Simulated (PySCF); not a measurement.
**Al2OF4 ([(F)2Al]2O) at 3 levels**

We compute a comparison of 3 runs (HF/3-21G, HF/def2-SVP, B3LYP/def2-SVPD) of Al2OF4 ([(F)2Al]2O). The job is set up through a Python script.

The results are computed with PySCF 2.14.0.

## (1) The molecule

Al2OF4: 7 atoms, total charge 0, spin state singlet. The shape comes from GFN2-xTB, which is rough for such elements, and wasn't checked as a minimum.

Bond lengths: Al1–F2 1.635 Å, Al1–F3 1.634 Å, Al1–O4 1.665 Å, O4–Al5 1.665 Å, Al5–F6 1.635 Å, Al5–F7 1.636 Å. Angles: F2–Al1–F3 122.6°, F2–Al1–O4 118.4°, F3–Al1–O4 119.1°, Al1–O4–Al5 178.5°, O4–Al5–F6 118.8°, O4–Al5–F7 118.3°, F6–Al5–F7 122.9°.

## (2) Energy and forces at HF/3-21G (run 1)

Input file run.py:

```python
# [(F)2Al]2O
import pyscf.grad
from pyscf import gto, scf

mol = gto.Mole()
mol.atom = [
    ('Al', (-1.422040, -0.736520, -0.450510)),
    ('F', (-1.719350, -2.229170, 0.146090)),
    ('F', (-2.458770, 0.033250, -1.451920)),
    ('O', (-0.004330, 0.020800, -0.016380)),
    ('Al', (1.422070, 0.745440, 0.443710)),
    ('F', (2.737490, 0.570030, -0.511470)),
    ('F', (1.444930, 1.596170, 1.840470)),
]
mol.verbose = 3
mol.max_memory = 1860
mol.basis = '3-21g'
mol.spin = 0
mol.build()

mf = scf.RHF(mol)
mf.conv_tol = 1e-10
mf.kernel()
if not mf.converged:
    mf = mf.newton().run(mf.mo_coeff, mf.mo_occ)

energy = mf.e_tot
print('E(%s) = %.9f' % ('HF', energy))
grad = mf.Gradients().kernel()
mf.analyze()
```

Run with:

```sh
OMP_NUM_THREADS=1 python run.py
```

What it wrote:

```text
converged SCF energy = -951.709588456154
[... 19 lines left out ...]
MO #8   energy= -4.93859985438836  occ= 2
[... 8 lines left out ...]
MO #17  energy= -1.53823601575166  occ= 2
[... 8 lines left out ...]
MO #26  energy= -0.624449656904513 occ= 2
[... 8 lines left out ...]
MO #35  energy= -0.519237094344467 occ= 2
[... 8 lines left out ...]
MO #44  energy= 0.358898647783843  occ= 0
[... 8 lines left out ...]
MO #53  energy= 1.84963385116614   occ= 0
[... 8 lines left out ...]
MO #62  energy= 2.48152436484901   occ= 0
[... 8 lines left out ...]
MO #71  energy= 3.77322006653215   occ= 0
[... 8 lines left out ...]
Dipole moment(X, Y, Z, Debye):  0.01556,  0.05502, -0.03858
```

Run time: 2.8 s. Hardware: 1 thread of Intel Xeon at 2.70GHz, shared host; peak memory 0.14 GiB.

## (3) Energy and gradient at HF/def2-SVP (run 2)

Input file run.py:

```python
import pyscf.grad
from pyscf import gto

system = gto.M(
    atom=[
    ('Al', (-1.422040, -0.736520, -0.450510)),
    ('F', (-1.719350, -2.229170, 0.146090)),
    ('F', (-2.458770, 0.033250, -1.451920)),
    ('O', (-0.004330, 0.020800, -0.016380)),
    ('Al', (1.422070, 0.745440, 0.443710)),
    ('F', (2.737490, 0.570030, -0.511470)),
    ('F', (1.444930, 1.596170, 1.840470)),
],
    basis='def2-svp',
    max_memory=1860,
    verbose=4,
)

mf = system.RHF()
mf.conv_tol = 1e-10
mf.kernel()
if not mf.converged:
    mf = mf.newton().run(mf.mo_coeff, mf.mo_occ)

e_final = mf.e_tot
print('E = %.10f Eh' % e_final)
grad = mf.Gradients().kernel()
mf.analyze()
```

Run with:

```sh
OMP_NUM_THREADS=1 python run.py
```

What it wrote:

```text
PySCF version 2.14.0

[... 61 lines left out ...]
converged SCF energy = -956.355174997577
[... 30 lines left out ...]
MO #8   energy= -4.95160379892326  occ= 2
[... 13 lines left out ...]
MO #22  energy= -0.704163142277784 occ= 2
[... 13 lines left out ...]
MO #36  energy= 0.051950077482771  occ= 0
[... 13 lines left out ...]
MO #50  energy= 0.578781486560445  occ= 0
[... 13 lines left out ...]
MO #64  energy= 1.42693063808482   occ= 0
[... 13 lines left out ...]
MO #78  energy= 1.96209781615494   occ= 0
[... 13 lines left out ...]
MO #92  energy= 3.46234853890743   occ= 0
[... 13 lines left out ...]
MO #106 energy= 4.02512861517672   occ= 0
[... 116 lines left out ...]
Dipole moment(X, Y, Z, Debye):  0.01209,  0.05827, -0.04219
```

Run time: 9.9 s. Hardware: 1 thread of Intel Xeon at 2.70GHz, shared host; peak memory 0.24 GiB.

## (4) Energy and gradient at B3LYP/def2-SVPD (run 3)

Input file job.py:

```python
from pyscf import gto, dft

molecule = gto.M(
    atom='''
Al    -1.422040    -0.736520    -0.450510
F     -1.719350    -2.229170     0.146090
F     -2.458770     0.033250    -1.451920
O     -0.004330     0.020800    -0.016380
Al     1.422070     0.745440     0.443710
F      2.737490     0.570030    -0.511470
F      1.444930     1.596170     1.840470
''',
    verbose=3,
    max_memory=1860,
    basis='def2-svpd',
    spin=0,
)

calc0 = dft.RKS(molecule)
calc0.xc = 'b3lyp'
calc0.conv_tol = 1e-10
calc0.grids.level = 5
calc0.kernel()
if not calc0.converged:
    calc0 = calc0.newton().run(calc0.mo_coeff, calc0.mo_occ)

e_tot = calc0.e_tot
print('E = %.10f Eh' % e_tot)
grad = calc0.nuc_grad_method().kernel()
dip = calc0.dip_moment()
pop, q = calc0.mulliken_pop()
```

Run with:

```sh
OMP_NUM_THREADS=1 python job.py
```

What it wrote:

```text
converged SCF energy = -959.437021011174
[... 11 lines left out ...]
Dipole moment(X, Y, Z, Debye):  0.00876,  0.05512, -0.04046
[... 171 lines left out ...]
charge of    6F =     -0.64159
```

Wall time 1.9 min (1 thread of Intel Xeon at 2.70GHz, shared host); peak memory 2 GiB.

## (5) All runs side by side

```
run            level  integration grid  energy (Eh)  dipole moment (D)  HOMO energy (eV)  LUMO energy (eV)  wall time
  1         HF/3-21G                 –  -951.709588               0.07            -14.13              1.98      2.8 s
  2      HF/def2-SVP                 –  -956.355175               0.07            -14.72              1.41      9.9 s
  3  B3LYP/def2-SVPD                 5  -959.437021               0.07            -10.24             -2.16    1.9 min
```

## (6) What came out

```
                       quantity          value
            run 3: total energy  -959.43702 Eh
           run 3: dipole moment         0.07 D
             run 3: HOMO energy      -10.24 eV
             run 3: LUMO energy       -2.16 eV
           run 3: HOMO–LUMO gap        8.09 eV
run 3: largest force on an atom     0.959 eV/Å
```

The two ends differ in method and basis. The HOMO–LUMO gap runs from 8.09 eV (B3LYP/def2-SVPD) to 16.13 eV (HF/def2-SVP). All runs together took 2.1 min, the longest 1.9 min.
